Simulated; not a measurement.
# ReS: magnetic order and moments, part 2 of 2

This session on ReS sets out to find which magnetic order is lowest.

unnamed code; DFT PBEsol, scalar-relativistic, plane waves, PAW for the base; runs at other levels say so in their headings and inputs. Steps at another level of theory say so in their titles or inputs.

### Step 5. Start: large parallel starting moments, with HSE06

Contents of input.yaml:

```yaml
crystal:
  lattice:
    - [0.0, 2.4331075965, 2.4331075965]
    - [2.4331075965, 0.0, 2.4331075965]
    - [2.4331075965, 2.4331075965, 0.0]
  atoms:
    - { symbol: Re, position: [0.0, 0.0, 0.0], spin: 3.5 }
    - { symbol: S, position: [0.5, 0.5, 0.5] }
basis:
  ecutwfc: 420
kpoints:
  mp_grid: { grid: [6, 6, 6] }
hamiltonian:
  xc: hse06
scf:
  occupations: { method: gaussian, width: 0.05 }
  lower_state_search: "off"
output:
  forces: true
  stress: true
  eigenvalues: true
  populations: true
magnetization:
  spin_polarized: true
```

Command:

```
$ dft run input.yaml --threads 1 --pin off --max-ram 2560MiB --backend cpu --events-out ev --progress --plain --runs-dir out
```

The program printed:

```text
Warning: output.stress: scf.convergence.dr2_threshold = 1e-7 eV (the SCF's general default) is looser than the 2e-10 eV advised for a printed stress (1e-10 eV for each atom of the cell: 2). What an SCF threshold leaves in a stress goes as its square root, and in the free energy as the threshold itself, and one threshold admits the most on a small cell: of the crystals measured, under no hybrid functional and no lock of the moments, on runs that ended without the residual-converged pass, on stresses that held no estimate of that error, the worst erred by over 100 MPa in a component at 1e-7 eV an atom and by under 5 at 1e-10. Set scf.convergence.dr2_threshold to 2e-10 eV or tighter. The threshold is an SCF's pass mark: one that does not reach it within its budget of iterations ends unconverged, or closes short of it on a stop that the run arms, and scf.convergence.dr2_threshold's page says what that costs each kind of run
Warning: output.stress: scf.exx.energy_threshold = 1e-6 eV is looser than the 2e-8 eV advised for a stress under a hybrid functional (1e-8 eV for each atom of the cell: 2). Every SCF of the exchange loop can meet its threshold on dr2 while the loop round them stops early: no threshold on dr2 bounds what that leaves in the stress. Set scf.exx.energy_threshold to 2e-8 eV or tighter. The threshold is the loop's pass mark: a loop that does not reach it within its budget of cycles ends unconverged, and scf.exx.energy_threshold's page has the law
Warning: RAYON_NUM_THREADS=1 ignored (pool sized by the plan → 1); use --threads N
Engine: dft, x86_64-unknown-linux-gnu
Pseudopotentials: kind: paw
Pseudopotential: Re, paw, valence charge 15, recommended cutoff 420 eV (normal), Re.paw
Pseudopotential: S, paw, valence charge 6, recommended cutoff 420 eV (normal), S.paw
Functional definition: HSE06
  parameter a = 0.25
  parameter omega = 0.11/bohr
  exchange = pbe_x - a*pbe_x_sr(omega) + a*exact_x_sr(omega)
  correlation = pbe_c
Crystal: 2 atoms, lattice volume = 28.808 Å³
Basis set: ecut = 420 eV, 537 PW (Γ), exchange–correlation on 48×48×48 points (8 copies of the dense FFT grid, shifted against one another)
Bands: 17, of which v1, the nominal top of the filled ones, is band 11 counted from 1 (10 counted from 0)
Symmetry: 48 space group operations
Space group: Fm-3m (ITA 225), of the structure as read, at distance tolerance 3.1e-5 Å
Magnetic group: BNS 225.116 (UNI 1618), of the structure as read, at distance tolerance 3.1e-5 Å
k-points: 16 of 216
Non-local potential: Re, projectors of the file, l = 0: 3, l = 1: 2, l = 2: 2, l = 3: 1
Non-local potential: S, projectors of the file, l = 0: 2, l = 1: 2, l = 2: 2
PAW form: soft (Blöchl's): semilocal exchange-correlation on the pseudo side does not see the compensation charge
PAW frozen core: Re, regenerated for the run's functional, and the local potential with it (the file was generated under x = pbe(κ = 0.804, μ = 0.2195149727645171), c = pbe(β = 0.06672455060314922))
PAW frozen core: S, regenerated for the run's functional, and the local potential with it (the file was generated under x = pbe(κ = 0.804, μ = 0.2195149727645171), c = pbe(β = 0.06672455060314922))
PAW one-centre angular grid: Re, 590 points (default); XC on 64 Gauss nodes
PAW one-centre angular grid: S, 110 points (default); XC on 64 Gauss nodes
Initial density: superposition of atomic densities (chi_scale 0.1, normalization cell)
Starting moments: Σ|m| = 3.5 μB on 1 of 2 sites
Initial wavefunctions: pseudopotential atomic-orbital guess
Functional: x = pbe(κ = 0.804, μ = 0.2195149727645171), c = pbe(β = 0.06672455060314922), warm-up for x = pbe(κ = 0.804, μ = 0.2195149727645171) + 0.25 (exact − pbe) at short range (hse, ω = 0.20786987370883472 Å⁻¹), c = pbe(β = 0.06672455060314922); HSE06 as pw.x's `hse` composes it (authors' and Libxc's form: `xc: wpbeh`)
iter 1 solved again at ethr=6.46e-4 eV; its pass at ethr=1.00e-1 eV (dr2=1.36e-1 eV) is discarded
SCF iter   1: F=—  HF=-11767.676937 eV  |F-HF|=—  |Δ(HF+E_count)|=         —  Δρ=4.53e-2 (↑4.53e-2 ↓3.55e-2)  dr2=1.35e-1  dr2_m=3.54e-1  M=2.167 μB ∫|m|=2.180 μB  β_m=0.30  ethr=6.46e-4  ⟨swp⟩=3.3  Hψ=3084  notcnv=0
Mixer restart at iter 1: flushing history
preconditioner: auto → none  [insulator: Δε(μ)=0.126 eV  Ē_g=11.872 eV  σ=0.050 eV  W_gap=0.54  n_scr=14 (ndim 8)  ℏωp=24.9 eV  f_vac=0.000  D(μ)=3.00/eV (n_scr^D=50)]
spin-set hold released at iteration 1 (the charge has settled, or the pull on large starting moments outlasts its swing): the magnetisation degrees of freedom join the quasi-Newton model from the next iteration; the mixer history was flushed
SCF iter   2: F=—  HF=-11767.779960 eV  |F-HF|=—  |Δ(HF+E_count)|=   1.03e-1  Δρ=3.23e-2 (↑3.23e-2 ↓2.90e-2)  dr2=4.50e-2  dr2_m=2.12e-1  M=2.075 μB ∫|m|=2.083 μB  β_m=0.65  ethr=6.42e-4  ⟨swp⟩=2.4  Hψ=1107  notcnv=0  defer=1
SCF iter   3: F=—  HF=-11768.041556 eV  |F-HF|=—  |Δ(HF+E_count)|=   2.62e-1  Δρ=2.25e-2 (↑2.25e-2 ↓1.09e-2)  dr2=1.62e-1  dr2_m=6.05e-2  M=1.545 μB ∫|m|=1.563 μB  β_m=0.54  ethr=2.14e-4  ⟨swp⟩=3.4  Hψ=1484  notcnv=0
iter 4 solved again at ethr=1.54e-5 eV; its pass at ethr=2.14e-4 eV (dr2=3.24e-3 eV) is discarded
SCF iter   4: F=—  HF=-11768.047165 eV  |F-HF|=—  |Δ(HF+E_count)|=   5.61e-3  Δρ=1.04e-2 (↑1.04e-2 ↓9.46e-3)  dr2=3.26e-3  dr2_m=2.26e-2  M=1.293 μB ∫|m|=1.311 μB  β_m=0.77  ethr=1.54e-5  ⟨swp⟩=2.1  Hψ=2423  notcnv=0
SCF iter   5: F=—  HF=-11768.072541 eV  |F-HF|=—  |Δ(HF+E_count)|=   2.54e-2  Δρ=3.28e-3 (↑3.28e-3 ↓1.59e-3)  dr2=1.08e-3  dr2_m=9.18e-4  M=1.154 μB ∫|m|=1.159 μB  β_m=0.88  ethr=1.54e-5  ⟨swp⟩=3.5  Hψ=1447  notcnv=0
SCF iter   6: F=—  HF=-11768.074178 eV  |F-HF|=—  |Δ(HF+E_count)|=   1.64e-3  Δρ=1.15e-3 (↑1.10e-3 ↓1.15e-3)  dr2=3.60e-5  dr2_m=3.27e-4  M=1.121 μB ∫|m|=1.123 μB  β_m=0.90  ethr=5.12e-6  ⟨swp⟩=3.2  Hψ=1121  notcnv=0
SCF iter   7: F=—  HF=-11768.075343 eV  |F-HF|=—  |Δ(HF+E_count)|=   1.16e-3  Δρ=1.34e-3 (↑1.34e-3 ↓1.18e-3)  dr2=2.79e-5  dr2_m=4.18e-4  M=1.023 μB ∫|m|=1.025 μB  β_m=0.90  ethr=1.72e-7  ⟨swp⟩=4.2  Hψ=1419  notcnv=0
[... 23 lines left out ...]
SCF 1 converged in 30 iterations: F = -11768.076905 eV  dr2 = 5.03e-12
Initial density: handed on by an earlier stage of this run
Starting moments: Σ|m| = 3.5 μB on 1 of 2 sites; this step starts from the density that it was given
Initial wavefunctions: those handed on with the density
Functional: x = pbe(κ = 0.804, μ = 0.2195149727645171) + 0.25 (exact − pbe) at short range (hse, ω = 0.20786987370883472 Å⁻¹), c = pbe(β = 0.06672455060314922); HSE06 as pw.x's `hse` composes it (authors' and Libxc's form: `xc: wpbeh`)
Exchange kernel: α = 0.2500, screened, ω = 0.2079 Å⁻¹, Wigner–Seitz truncation, v(0) = 1044.8816 eV·Å³, q-mesh 6×6×6, nearest image of the exchange supercell L = 20.65 Å, pair-density grid 15×15×15, without the augmentation charges, whose exchange is taken in its separable form by FFT convolution over the k-point mesh (sized by the pseudopotential files, 20×20×20 at the most), smooth part of the exact exchange by density-matrix convolution
Frozen-core exchange: fock
[... 3 lines left out ...]
preconditioner: auto → none  [insulator: Δε(μ)=0.066 eV  Ē_g=13.138 eV  σ=0.050 eV  W_gap=0.61  n_scr=14 (ndim 8)  ℏωp=24.9 eV  f_vac=0.000  D(μ)=2.28/eV (n_scr^D=26)]
[... 1 line left out ...]
preconditioner: auto → Kerker (q_TF=auto, 2.588 Å⁻¹)  [metal: Δε(μ)=0.033 eV  Ē_g=13.151 eV  σ=0.050 eV  W_gap=0.33  n_scr=14 (ndim 8)  ℏωp=24.9 eV  f_vac=0.000  D(μ)=2.65/eV (n_scr^D=26)]
spin=Collinear: Kerker preconditioning applied to the charge; magnetization (m = ρ↑ − ρ↓) channel mixes plain (no charge-response kernel on spin).
[... 7 lines left out ...]
SCF 2 converged in 9 iterations: F = -11769.435764 eV  dr2 = 9.42e-9
hybrid outer 1: dexx = +1.479e-1 eV, tail = 2.37e-1 eV
Exchange kernel: α = 0.2500, screened, ω = 0.2079 Å⁻¹, Wigner–Seitz truncation, v(0) = 1044.8816 eV·Å³, q-mesh 6×6×6, nearest image of the exchange supercell L = 20.65 Å, pair-density grid 15×15×15, without the augmentation charges, whose exchange is taken in its separable form by FFT convolution over the k-point mesh (sized by the pseudopotential files, 20×20×20 at the most), smooth part of the exact exchange by density-matrix convolution
Frozen-core exchange: fock
[... 1 line left out ...]
preconditioner: auto → none  [insulator: Δε(μ)=0.110 eV  Ē_g=13.278 eV  σ=0.050 eV  W_gap=0.81  n_scr=14 (ndim 8)  ℏωp=24.9 eV  f_vac=0.000  D(μ)=0.92/eV (n_scr^D=8)]
[... 8 lines left out ...]
SCF 3 converged in 9 iterations: F = -11769.647537 eV  dr2 = 7.28e-12
  Residual-converged pass: ⟨swp⟩=2.0  Hψ=821  notcnv=0  max |occ|·‖R‖ = 2.3e-6 eV (tolerance 2.4e-6 eV)  dr2=6.98e-12  dr2_m=7.52e-12  dr2_onsite=8.97e-13  max |Δocc| = 1.1e-13
hybrid outer 2: dexx = +2.503e-2 eV, tail = 1.84e-2 eV, magnetization grown 1.1771 times (not accepted), Δε = 5.91e-1 eV (about 2.24e-1 eV left of the loop's levels)
Exchange kernel: α = 0.2500, screened, ω = 0.2079 Å⁻¹, Wigner–Seitz truncation, v(0) = 1044.8816 eV·Å³, q-mesh 6×6×6, nearest image of the exchange supercell L = 20.65 Å, pair-density grid 15×15×15, without the augmentation charges, whose exchange is taken in its separable form by FFT convolution over the k-point mesh (sized by the pseudopotential files, 20×20×20 at the most), smooth part of the exact exchange by density-matrix convolution
Frozen-core exchange: fock
[... 1 line left out ...]
preconditioner: auto → none  [insulator: Δε(μ)=0.142 eV  Ē_g=13.337 eV  σ=0.050 eV  W_gap=0.83  n_scr=14 (ndim 8)  ℏωp=24.9 eV  f_vac=0.000  D(μ)=0.81/eV (n_scr^D=8)]
[... 1 line left out ...]
SCF iter   3: F=-11769.677851 eV  HF=-11769.677847 eV  |F-HF|=4.07e-6  |Δ(HF+E_count)|=   1.05e-3  Δρ=4.85e-4 (↑4.85e-4 ↓3.56e-4)  dr2=3.56e-5  dr2_m=2.90e-5  M=1.788 μB ∫|m|=1.819 μB  ethr=4.59e-8  ⟨swp⟩=4.4  Hψ=1401  notcnv=0
SCF 4 stopped early in 3 iterations: F = -11769.677851 eV  dr2 = 3.56e-5
hybrid outer 3: dexx = +1.247e-3 eV, tail = 1.52e-3 eV, Δε = 2.50e-1 eV (about 3.64e-2 eV left of the loop's levels)
Exchange kernel: α = 0.2500, screened, ω = 0.2079 Å⁻¹, Wigner–Seitz truncation, v(0) = 1044.8816 eV·Å³, q-mesh 6×6×6, nearest image of the exchange supercell L = 20.65 Å, pair-density grid 15×15×15, without the augmentation charges, whose exchange is taken in its separable form by FFT convolution over the k-point mesh (sized by the pseudopotential files, 20×20×20 at the most), smooth part of the exact exchange by density-matrix convolution
Frozen-core exchange: fock
SCF iter   1: F=—  HF=-11769.677906 eV  |F-HF|=—  |Δ(HF+E_count)|=         —  Δρ=1.67e-4 (↑1.67e-4 ↓1.36e-4)  dr2=4.01e-6  dr2_m=3.68e-6  M=1.788 μB ∫|m|=1.820 μB  β_m=0.30  ethr=3.41e-6  ⟨swp⟩=3.2  Hψ=1183  notcnv=0
preconditioner: auto → none  [insulator: Δε(μ)=0.132 eV  Ē_g=13.346 eV  σ=0.050 eV  W_gap=0.83  n_scr=14 (ndim 8)  ℏωp=24.9 eV  f_vac=0.000  D(μ)=0.84/eV (n_scr^D=8)]
SCF iter   2: F=—  HF=-11769.677908 eV  |F-HF|=—  |Δ(HF+E_count)|=   1.33e-6  Δρ=4.58e-5 (↑4.55e-5 ↓4.58e-5)  dr2=7.16e-7  dr2_m=4.04e-7  M=1.788 μB ∫|m|=1.820 μB  β_m=0.44  ethr=1.69e-8  ⟨swp⟩=3.2  Hψ=1073  notcnv=0
SCF iter   3: F=—  HF=-11769.677908 eV  |F-HF|=—  |Δ(HF+E_count)|=   3.72e-7  Δρ=2.01e-5 (↑2.01e-5 ↓1.54e-5)  dr2=5.85e-7  dr2_m=7.94e-8  M=1.788 μB ∫|m|=1.820 μB  β_m=0.53  ethr=7.63e-10  ⟨swp⟩=3.1  Hψ=1255  notcnv=0
SCF iter   4: F=—  HF=-11769.677912 eV  |F-HF|=—  |Δ(HF+E_count)|=   3.90e-6  Δρ=2.63e-5 (↑2.63e-5 ↓1.59e-5)  dr2=7.07e-8  dr2_m=1.15e-7  M=1.788 μB ∫|m|=1.820 μB  β_m=0.53  ethr=7.89e-11  ⟨swp⟩=4.8  Hψ=1732  notcnv=0
SCF iter   5: F=—  HF=-11769.677912 eV  |F-HF|=—  |Δ(HF+E_count)|=   5.31e-8  Δρ=5.18e-6 (↑4.70e-6 ↓5.18e-6)  dr2=2.39e-8  dr2_m=6.28e-9  M=1.788 μB ∫|m|=1.820 μB  β_m=0.72  ethr=7.89e-11  ⟨swp⟩=3.2  Hψ=1180  notcnv=0
SCF iter   6: F=—  HF=-11769.677912 eV  |F-HF|=—  |Δ(HF+E_count)|=   1.01e-8  Δρ=7.27e-7 (↑7.27e-7 ↓6.11e-7)  dr2=2.48e-8  dr2_m=9.79e-11  M=1.788 μB ∫|m|=1.820 μB  β_m=0.73  ethr=1.78e-12  ⟨swp⟩=3.9  Hψ=1360  notcnv=0
SCF iter   7: F=-11769.677912 eV  HF=-11769.677912 eV  |F-HF|=2.95e-9  |Δ(HF+E_count)|=   1.77e-7  Δρ=6.56e-6 (↑6.56e-6 ↓3.92e-6)  dr2=1.63e-9  dr2_m=7.09e-9  M=1.788 μB ∫|m|=1.820 μB  ethr=1.00e-12  ⟨swp⟩=5.3  Hψ=1636  notcnv=0
SCF 5 converged in 7 iterations: F = -11769.677912 eV  dr2 = 1.63e-9
  Residual-converged pass: ⟨swp⟩=1.2  Hψ=557  notcnv=0  max |occ|·‖R‖ = 2.4e-6 eV (tolerance 2.4e-6 eV)  dr2=1.63e-9  dr2_m=7.09e-9  dr2_onsite=9.99e-10  max |Δocc| = 9.2e-15
hybrid outer 4: dexx = +5.202e-6 eV, tail = 1.02e-7 eV, magnetization grown 1.0272 times (not accepted), Δε = 9.63e-3 eV (about 6.82e-4 eV left of the loop's levels)
Exchange kernel: α = 0.2500, screened, ω = 0.2079 Å⁻¹, Wigner–Seitz truncation, v(0) = 1044.8816 eV·Å³, q-mesh 6×6×6, nearest image of the exchange supercell L = 20.65 Å, pair-density grid 15×15×15, without the augmentation charges, whose exchange is taken in its separable form by FFT convolution over the k-point mesh (sized by the pseudopotential files, 20×20×20 at the most), smooth part of the exact exchange by density-matrix convolution
Frozen-core exchange: fock
SCF iter   1: F=—  HF=-11769.677912 eV  |F-HF|=—  |Δ(HF+E_count)|=         —  Δρ=7.90e-6 (↑7.90e-6 ↓4.15e-6)  dr2=2.33e-9  dr2_m=9.32e-9  M=1.788 μB ∫|m|=1.820 μB  β_m=0.30  ethr=7.93e-10  ⟨swp⟩=4.7  Hψ=1399  notcnv=0
preconditioner: auto → none  [insulator: Δε(μ)=0.130 eV  Ē_g=13.346 eV  σ=0.050 eV  W_gap=0.83  n_scr=14 (ndim 8)  ℏωp=24.9 eV  f_vac=0.000  D(μ)=0.84/eV (n_scr^D=8)]
SCF iter   2: F=-11769.677912 eV  HF=-11769.677912 eV  |F-HF|=8.55e-11  |Δ(HF+E_count)|=   4.78e-9  Δρ=1.01e-6 (↑1.01e-6 ↓5.68e-7)  dr2=8.49e-11  dr2_m=1.44e-10  M=1.788 μB ∫|m|=1.820 μB  ethr=1.10e-11  ⟨swp⟩=3.2  Hψ=1170  notcnv=0
SCF 6 converged in 2 iterations: F = -11769.677912 eV  dr2 = 8.49e-11
  Residual-converged pass: ⟨swp⟩=2.0  Hψ=744  notcnv=0  max |occ|·‖R‖ = 2.3e-6 eV (tolerance 2.4e-6 eV)  dr2=8.53e-11  dr2_m=1.45e-10  dr2_onsite=1.28e-11  max |Δocc| = 7.4e-15
hybrid outer 5: dexx = +5.637e-10 eV, tail = 4.98e-10 eV, Δε = 1.08e-4 eV (about 2.30e-5 eV left of the loop's levels), ΔF = 2.76e-30 eV/Å (tail 1.12e-30)
this state was not tested for a lower state beside it, because the functional holds exact exchange (a hybrid, or Hartree-Fock), whose exchange loop this test does not read (fock_operator); the stability check (scf.self_checks: high) cannot read this state: a pseudopotential is PAW: the check reads norm-conserving sets alone
hybrid SCF converged: 5 outer / 30 inner (+30 warm-up), last move |dexx| = 5.64e-10 eV, tail = 4.98e-10 eV
Magnetization: 1.7878 μB (11.3939 up, 9.6061 down)
Absolute magnetization: 1.8204 μB (∫|ρ↑−ρ↓|, with the PAW one-centre terms)
Spin contamination: 0.0277 ħ² per cell (⟨S²⟩ above its minimum at these occupations)
Per-site moments (μB) at R_I (Å): [(1.3397592752121243, 1.00365688355625), (0.05201671518086866, 1.00365688355625)]
Free energy (F): -11769.677912 eV
Frozen-core exchange: fock
Harris-Foulkes:  -11769.677912 eV  (|F-HF|=8.55e-11)
Internal energy: -11769.676861 eV  (E = F + TS)
E sigma→0 (E₀):  -11769.677386 eV
Entropy (-TS):   -0.001052 eV (-0.526 meV/atom)
Fermi energy:    18.503486 eV
--- Per-component energies (eV) ---
  E_band       = -137.023391
  E_kinetic    = 654.289037
  E_local      = -1065.791256  (includes V_loc(G=0)·N_el)
  E_nonlocal   = 82.359403
  E_hartree    = 386.312189
  E_xc         = -397.011902
  E_vxc        = -311.144620  (∫ρ·V_xc dr)
  E_exx        = -57.638391  (= α·E_x^exact, valence–valence)
  E_paw        = -9308.765659  (= ΣΔE_a)
  E_vpaw       = -154.083474  (= ΣTr[D̂ρ^β])
  E_aug_tail   = -0.000069  (compensation charges beyond the density's cutoff)
  E_ewald      = -2060.722624
  E_core_change = -2.707589  (= ΣΔE_core)
  E_smearing   = -0.001052  (= −TS)
  E_closure    = -0.000000  (closes the sum)
  Σ components = -11769.677912   (vs F -11769.677912, Δ=0.00e0)
--- Forces (eV/Å), atoms counted from 1 ---
  atom   1  Re     0.00000000    -0.00000000     0.00000000
  atom   2  S      0.00000000    -0.00000000    -0.00000000
  max |Σ_I F_I| component: 3.55e-30 eV/Å
--- Stress (GPa, compression-positive) ---
        8.582665       0.000000       0.000000
        0.000000       8.582665       0.000000
        0.000000       0.000000       8.582665
  P = ⅓ Tr σ = 8.5827 GPa (85.827 kbar)
--- Band table (eV; the first three rows and the last of 32) ---
  k-point 0 ↑: bands = ["-66.1148", "-26.9099", "-26.9099", "-26.9099", "-0.7203", "14.0601", "14.0601", "14.0601", "14.8851", "14.8851", "14.8851", "15.3855", "15.3855", "21.8752", "27.8398", "32.4435", "32.4435"]
  k-point 1 ↑: bands = ["-66.1135", "-26.9514", "-26.9150", "-26.9150", "-0.2072", "11.7938", "12.4798", "12.4798", "14.7452", "14.7452", "15.6273", "18.4004", "18.4004", "23.6451", "28.0616", "30.8310", "30.8310"]
  k-point 2 ↑: bands = ["-66.1109", "-27.0328", "-26.9246", "-26.9246", "1.0870", "8.8416", "10.9367", "10.9367", "16.0081", "16.0081", "16.5897", "22.0108", "22.0108", "23.2971", "27.4545", "27.4545", "28.6860"]
  k-point 15 ↓: bands = ["-65.0335", "-25.5564", "-25.5039", "-25.4774", "1.6351", "10.5462", "11.1845", "11.4178", "16.5175", "19.1349", "19.6595", "20.6175", "20.9210", "25.1223", "28.6429", "29.6356", "31.6846"]
--- Löwdin populations: 2 sites ---
  site symbol       q [e]    m [muB]
     0     Re     14.7395     1.7544
     1      S      6.0387     0.0546
  spilling = 0.010560 (of n_electrons = 21.000000)
```

Run time: 39 s. Hardware: 1 thread of Intel Xeon 6975P-C (Granite Rapids), shared host; peak memory 0.9 GiB.

This run gives -5884.8387 eV/atom at zero smearing, pressure 8.58 GPa and no gap on the mesh. Site moments in spheres: Re +1.34, S +0.05 μB; cell moment 1.79 μB. The log warns that the count of filled bands differs between k-points; that the state wasn't tested for a lower one.

### Step 6. Results

What follows sums up all 2 parts.

| quantity | value |
| --- | --- |
| lowest state with r2SCAN | ferromagnetic; moments Re +1.35, S +0.07 μB; metal |
| large parallel starting moments with HSE06 | pressure 8.6 GPa, no gap on the mesh, moments Re +1.34, S +0.05 μB |

What this shows: Lowest with r2SCAN: the ferromagnetic state (site moments Re +1.35, S +0.07 μB); the best non-magnetic state lies 82.5 meV/atom higher. Only these starts were tried, so a lower state is not ruled out. Other magnetic orders or occupations could lie lower; they were not searched in full. The runs treat Re without spin-orbit coupling. Some metallic runs here have no spin polarisation while others do; where cell and settings agree, the difference is what magnetism gains.
